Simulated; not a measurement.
# Cl: one candidate of a structure search, part 4 of 4

Where does this trial cell of Cl go when cell and atoms are let free, and does the end survive a random kick?

DFT PBE, scalar-relativistic, plane waves, PAW. Earlier steps stand in the parts before.

## Step 7: The kicked end on a coarse mesh

The end of the kicked run is made exact in the group found at a tolerance of 0.05 Å and reduced to its primitive cell.

Contents of input.yaml:

```yaml
crystal:
  lattice:
    - [2.3033929696, 0.0, 0.0]
    - [0.04269476, 7.4982906802, 0.0]
    - [0.0718028893, 0.3931783288, 11.8313032393]
  atoms:
    - { symbol: Cl, position: [0.9596944217, 0.0105661988, 0.9884144032] }
    - { symbol: Cl, position: [0.0414014192, 0.9920444818, 0.4723407032] }
    - { symbol: Cl, position: [0.9588270399, 0.5081275048, 0.0159307474] }
    - { symbol: Cl, position: [0.0400771193, 0.4892618146, 0.5233141462] }
basis:
  ecutwfc: 420
kpoints:
  mp_grid: { grid: [8, 2, 2] }
hamiltonian:
  xc: pbe
scf:
  occupations: { method: gaussian, width: 0.1 }
  lower_state_search: "off"
output:
  forces: true
  stress: true
  eigenvalues: true
```

On the command line:

```sh
dft run input.yaml --threads 1 --pin off --max-ram 2560MiB --backend cpu --events-out ev --progress --plain --runs-dir out
```

What it wrote, cut to the lines that bear on the results:

```text
[...]
SCF converged after 7 iterations
Free energy (F): -4317.460416 eV
[...]
E sigma→0 (E₀):  -4317.442991 eV
Entropy (-TS):   -0.034850 eV (-8.712 meV/atom)
Fermi energy:    -2.978137 eV
[...]
--- Forces (eV/Å), atoms counted from 1 ---
  atom   1  Cl     0.00012749     0.00278825    -0.00715199
  atom   2  Cl     0.00001727     0.00023508    -0.00932621
  atom   3  Cl    -0.00007606    -0.00281315     0.00754033
[...]
--- Stress (GPa, compression-positive) ---
       -0.088370      -0.008880      -0.000126
       -0.008880       0.005033      -0.001009
       -0.000126      -0.001009      -0.014249
  P = ⅓ Tr σ = -0.0325 GPa (-0.325 kbar)
--- Band table (eV; the first three rows and the last of 20) ---
  k-point 0: bands = ["-18.7702", "-18.7656", "-18.6619", "-18.6574", "-6.3276", "-6.2901", "-5.8988", "-5.8477", "-5.7237", "-5.6900", "-5.2393", "-5.1944", "1.8497", "1.8509", "1.8788", "1.8804", "2.5835", "4.1117"]
[...]
```

Run time: 11 s. Hardware: 1 thread of Intel Xeon at 2.50GHz (Skylake/Cascade Lake), shared host; peak memory 0.37 GiB.

Read-out: pressure 0.0 GPa, largest force 0.01 eV/Å, gap on this mesh none (metal). The relaxation goes to the converged mesh at once.

## Step 8: Final relaxation (after the kick)

Changes to input.yaml since step 7:

```diff
@@ -13,3 +13,3 @@
 kpoints:
-  mp_grid: { grid: [8, 2, 2] }
+  mp_grid: { grid: [20, 6, 4] }
 hamiltonian:
@@ -18,3 +18,2 @@
   occupations: { method: gaussian, width: 0.1 }
-  lower_state_search: "off"
 output:
@@ -23 +22,6 @@
   eigenvalues: true
+relax:
+  adjacent_minimum: "off"
+  f_tol: 0.01
+  max_steps: 80
+  cell: { stress_tol: 0.05 }
```

On the command line:

```sh
dft run input.yaml --threads 1 --pin off --max-ram 2560MiB --backend cpu --events-out ev --progress --plain --runs-dir out
```

What it wrote:

```text
Warning: RAYON_NUM_THREADS=1 ignored (pool sized by the plan → 1); use --threads N
[... 8 set-up lines as earlier in the session ...]
Crystal: 4 atoms, lattice volume = 204.344 Å³
Basis set: ecut = 420 eV, 3975 PW (Γ), exchange–correlation on 32×108×160 points (8 copies of the dense FFT grid, shifted against one another)
Bands: 18, of which v1, the nominal top of the filled ones, is band 14 counted from 1 (13 counted from 0)
[... 1 set-up line as earlier in the session ...]
Space group: P1 (ITA 1), of the structure as read, at distance tolerance 5.9e-5 Å
k-points: 244 of 480 (time reversal used)
[... 6 set-up lines as earlier in the session ...]
SCF iter   1: F=—  HF=-4317.153891 eV  |F-HF|=—  |Δ(HF+E_count)|=         —  Δρ=3.31e-3  dr2=1.30e-2  ethr=1.77e-3  ⟨swp⟩=7.0  Hψ=25152  notcnv=0
preconditioner: auto → LDOS  [metal: Δε(μ)=0.002 eV  Ē_g=10.779 eV  σ=0.100 eV  W_gap=0.01  n_scr=28 (ndim 8)  ℏωp=13.7 eV  f_vac=0.438  D(μ)=6.00/eV (n_scr^D=36)  β→1.0]
SCF iter   2: F=—  HF=-4317.152759 eV  |F-HF|=—  |Δ(HF+E_count)|=   1.13e-3  Δρ=2.20e-3  dr2=5.52e-3  ethr=4.65e-5  ⟨swp⟩=2.3  Hψ=10136  notcnv=0  defer=169
SCF iter   3: F=—  HF=-4317.151244 eV  |F-HF|=—  |Δ(HF+E_count)|=   1.51e-3  Δρ=1.62e-4  dr2=5.01e-5  ethr=1.97e-5  ⟨swp⟩=2.2  Hψ=7105  notcnv=0  defer=169
SCF iter   4: F=—  HF=-4317.151262 eV  |F-HF|=—  |Δ(HF+E_count)|=   1.79e-5  Δρ=5.28e-5  dr2=3.79e-6  ethr=1.79e-7  ⟨swp⟩=2.6  Hψ=7767  notcnv=0  defer=169
iter 5 did not close the SCF: its close was put off for the readings that it lacked (scf_convergence_deferred on its scf_iter line)
SCF iter   5: F=-4317.151263 eV  HF=-4317.151263 eV  |F-HF|=7.63e-8  |Δ(HF+E_count)|=   2.78e-7  Δρ=8.25e-6  dr2=9.90e-8  ethr=1.35e-8  ⟨swp⟩=2.8  Hψ=8080  notcnv=0  defer=169
SCF iter   6: F=-4317.151263 eV  HF=-4317.151263 eV  |F-HF|=7.41e-10  |Δ(HF+E_count)|=   1.06e-7  Δρ=1.59e-6  dr2=4.19e-9  ethr=3.54e-10  ⟨swp⟩=4.6  Hψ=20301  notcnv=0
SCF 1 converged in 6 iterations: F = -4317.151263 eV  dr2 = 4.19e-9
relax step   1: F+E_penalty+E_count = -4317.15126262 eV  Δ(F+E_penalty+E_count) = +0.000e0 eV  max|allowed force component| = 1.357e-3 eV/Å  Δτ_max = 0.0000 Å  P = -0.329 GPa  Ω = 204.344 Å³  (6 SCF iters, dr2 threshold 1.00e-7 eV, accepted)
Crystal: 4 atoms, lattice volume = 202.860 Å³
Basis set: ecut = 420 eV, 3951 PW (Γ), exchange–correlation on 32×108×160 points (8 copies of the dense FFT grid, shifted against one another)
[... 2 set-up lines as earlier in the session ...]
iter 1 solved again at ethr=4.84e-6 eV; its pass at ethr=3.10e-3 eV (dr2=1.36e-3 eV) is discarded
SCF iter   1: F=—  HF=-4317.155069 eV  |F-HF|=—  |Δ(HF+E_count)|=         —  Δρ=1.00e-3  dr2=9.90e-4  ethr=4.84e-6  ⟨swp⟩=2.7  Hψ=26486  notcnv=0
preconditioner: auto → LDOS  [metal: Δε(μ)=0.049 eV  Ē_g=10.839 eV  σ=0.100 eV  W_gap=0.26  n_scr=28 (ndim 8)  ℏωp=13.8 eV  f_vac=0.432  D(μ)=6.03/eV (n_scr^D=38)  β→1.0]
SCF iter   2: F=—  HF=-4317.154904 eV  |F-HF|=—  |Δ(HF+E_count)|=   1.65e-4  Δρ=5.33e-4  dr2=4.59e-4  ethr=3.54e-6  ⟨swp⟩=2.0  Hψ=7882  notcnv=0
SCF iter   3: F=—  HF=-4317.154763 eV  |F-HF|=—  |Δ(HF+E_count)|=   1.41e-4  Δρ=6.10e-5  dr2=4.55e-6  ethr=1.64e-6  ⟨swp⟩=2.6  Hψ=7522  notcnv=0
SCF iter   4: F=—  HF=-4317.154771 eV  |F-HF|=—  |Δ(HF+E_count)|=   7.82e-6  Δρ=8.63e-6  dr2=1.13e-7  ethr=1.43e-9  ⟨swp⟩=7.3  Hψ=22281  notcnv=0
SCF iter   5: F=-4317.154771 eV  HF=-4317.154771 eV  |F-HF|=5.68e-9  |Δ(HF+E_count)|=   1.17e-7  Δρ=3.51e-6  dr2=2.13e-8  ethr=4.04e-10  ⟨swp⟩=2.0  Hψ=16292  notcnv=0
SCF 2 converged in 5 iterations: F = -4317.154771 eV  dr2 = 2.13e-8
relax step   2: F+E_penalty+E_count = -4317.15477105 eV  Δ(F+E_penalty+E_count) = -3.508e-3 eV  max|allowed force component| = 8.301e-4 eV/Å  Δτ_max = 0.0136 Å  P = -0.190 GPa  Ω = 202.860 Å³  energy of the carried Pulay correction = +8.083e-6 eV  (5 SCF iters, dr2 threshold 4.00e-7 eV, accepted)
Crystal: 4 atoms, lattice volume = 200.538 Å³
Basis set: ecut = 420 eV, 3907 PW (Γ), exchange–correlation on 32×108×160 points (8 copies of the dense FFT grid, shifted against one another)
iter 1 solved again at ethr=8.30e-6 eV; its pass at ethr=3.10e-3 eV (dr2=2.32e-3 eV) is discarded
SCF iter   1: F=—  HF=-4317.156983 eV  |F-HF|=—  |Δ(HF+E_count)|=         —  Δρ=1.38e-3  dr2=1.81e-3  ethr=8.30e-6  ⟨swp⟩=2.8  Hψ=26753  notcnv=0
preconditioner: auto → LDOS  [metal: Δε(μ)=0.065 eV  Ē_g=10.898 eV  σ=0.100 eV  W_gap=0.34  n_scr=26 (ndim 8)  ℏωp=13.9 eV  f_vac=0.430  D(μ)=5.34/eV (n_scr^D=32)  β→1.0]
SCF iter   2: F=—  HF=-4317.156682 eV  |F-HF|=—  |Δ(HF+E_count)|=   3.01e-4  Δρ=6.76e-4  dr2=7.91e-4  ethr=6.47e-6  ⟨swp⟩=2.0  Hψ=7870  notcnv=0
SCF iter   3: F=—  HF=-4317.156428 eV  |F-HF|=—  |Δ(HF+E_count)|=   2.54e-4  Δρ=8.03e-5  dr2=8.70e-6  ethr=2.82e-6  ⟨swp⟩=2.0  Hψ=7050  notcnv=0
SCF iter   4: F=—  HF=-4317.156427 eV  |F-HF|=—  |Δ(HF+E_count)|=   1.30e-6  Δρ=1.38e-5  dr2=3.38e-7  ethr=1.43e-9  ⟨swp⟩=4.7  Hψ=23848  notcnv=0
SCF iter   5: F=-4317.156427 eV  HF=-4317.156427 eV  |F-HF|=2.73e-8  |Δ(HF+E_count)|=   9.88e-8  Δρ=4.66e-6  dr2=2.69e-8  ethr=1.21e-9  ⟨swp⟩=2.0  Hψ=15981  notcnv=0
SCF 3 converged in 5 iterations: F = -4317.156427 eV  dr2 = 2.69e-8
relax step   3: F+E_penalty+E_count = -4317.15642695 eV  Δ(F+E_penalty+E_count) = -1.656e-3 eV  max|allowed force component| = 4.573e-4 eV/Å  Δτ_max = 0.0200 Å  P = +0.004 GPa  Ω = 200.538 Å³  energy of the carried Pulay correction = +2.102e-5 eV  (5 SCF iters, dr2 threshold 4.00e-7 eV, accepted)
Crystal: 4 atoms, lattice volume = 200.261 Å³
Basis set: ecut = 420 eV, 3893 PW (Γ), exchange–correlation on 32×108×160 points (8 copies of the dense FFT grid, shifted against one another)
iter 1 solved again at ethr=3.79e-7 eV; its pass at ethr=3.10e-3 eV (dr2=1.06e-4 eV) is discarded
SCF iter   1: F=—  HF=-4317.156515 eV  |F-HF|=—  |Δ(HF+E_count)|=         —  Δρ=3.35e-4  dr2=9.23e-5  ethr=3.79e-7  ⟨swp⟩=2.8  Hψ=25830  notcnv=0
preconditioner: auto → LDOS  [metal: Δε(μ)=0.054 eV  Ē_g=10.892 eV  σ=0.100 eV  W_gap=0.28  n_scr=26 (ndim 8)  ℏωp=13.9 eV  f_vac=0.430  D(μ)=5.65/eV (n_scr^D=32)  β→1.0]
SCF iter   2: F=—  HF=-4317.156498 eV  |F-HF|=—  |Δ(HF+E_count)|=   1.67e-5  Δρ=1.27e-4  dr2=3.81e-5  ethr=3.30e-7  ⟨swp⟩=2.0  Hψ=7888  notcnv=0
SCF iter   3: F=—  HF=-4317.156486 eV  |F-HF|=—  |Δ(HF+E_count)|=   1.15e-5  Δρ=2.22e-5  dr2=1.00e-6  ethr=1.36e-7  ⟨swp⟩=2.1  Hψ=7063  notcnv=0
SCF iter   4: F=—  HF=-4317.156487 eV  |F-HF|=—  |Δ(HF+E_count)|=   3.52e-7  Δρ=3.72e-6  dr2=2.07e-8  ethr=3.58e-9  ⟨swp⟩=2.0  Hψ=7614  notcnv=0
SCF iter   5: F=-4317.156487 eV  HF=-4317.156487 eV  |F-HF|=1.80e-9  |Δ(HF+E_count)|=   1.47e-9  Δρ=1.01e-6  dr2=1.34e-9  ethr=2.40e-11  ⟨swp⟩=5.1  Hψ=18759  notcnv=0
SCF 4 converged in 5 iterations: F = -4317.156487 eV  dr2 = 1.34e-9
relax step   4: F+E_penalty+E_count = -4317.15648671 eV  Δ(F+E_penalty+E_count) = -5.976e-5 eV  max|allowed force component| = 5.039e-4 eV/Å  Δτ_max = 0.0049 Å  P = -0.003 GPa  Ω = 200.261 Å³  energy of the carried Pulay correction = +2.273e-5 eV  (5 SCF iters, dr2 threshold 6.73e-9 eV, accepted)
Crystal: 4 atoms, lattice volume = 197.100 Å³
Basis set: ecut = 420 eV, 3831 PW (Γ), exchange–correlation on 32×108×160 points (8 copies of the dense FFT grid, shifted against one another)
```

Run time: 9.1 min. Hardware: 1 thread of Intel Xeon at 2.50GHz (Skylake/Cascade Lake), shared host.

Time ran out before the run ended; nothing from it is used below.

## Step 9: Outcome

The summary covers parts 1 to 4. Changes of volume or cell count from the first structure of part 1.

```
                                                                    quantity                                                                      value
                                symmetry at the first end (tolerance 0.05 Å)                                                  space group Pmmm (No. 47)
                                                           conventional cell  a = 2.321 Å, b = 3.395 Å, c = 5.927 Å, α = 90.00°, β = 90.00°, γ = 90.00°
                                                                      volume                                                              46.71 Å³/atom
energy over the standard state (uncorrected; H, N, O, F and Cl as molecules)                                                              +0.15 eV/atom
                                                             gap on the mesh                                                               none (metal)
```

**Reading.** The space group Pmmm (No. 47) is kept, and the volume per atom grows by 51.7 % from the first guess. It lies above the element's standard state, so it is metastable at best. The kick test gives no clear verdict at this accuracy. The final runs have no spin polarisation, so a magnetic state may lie lower.
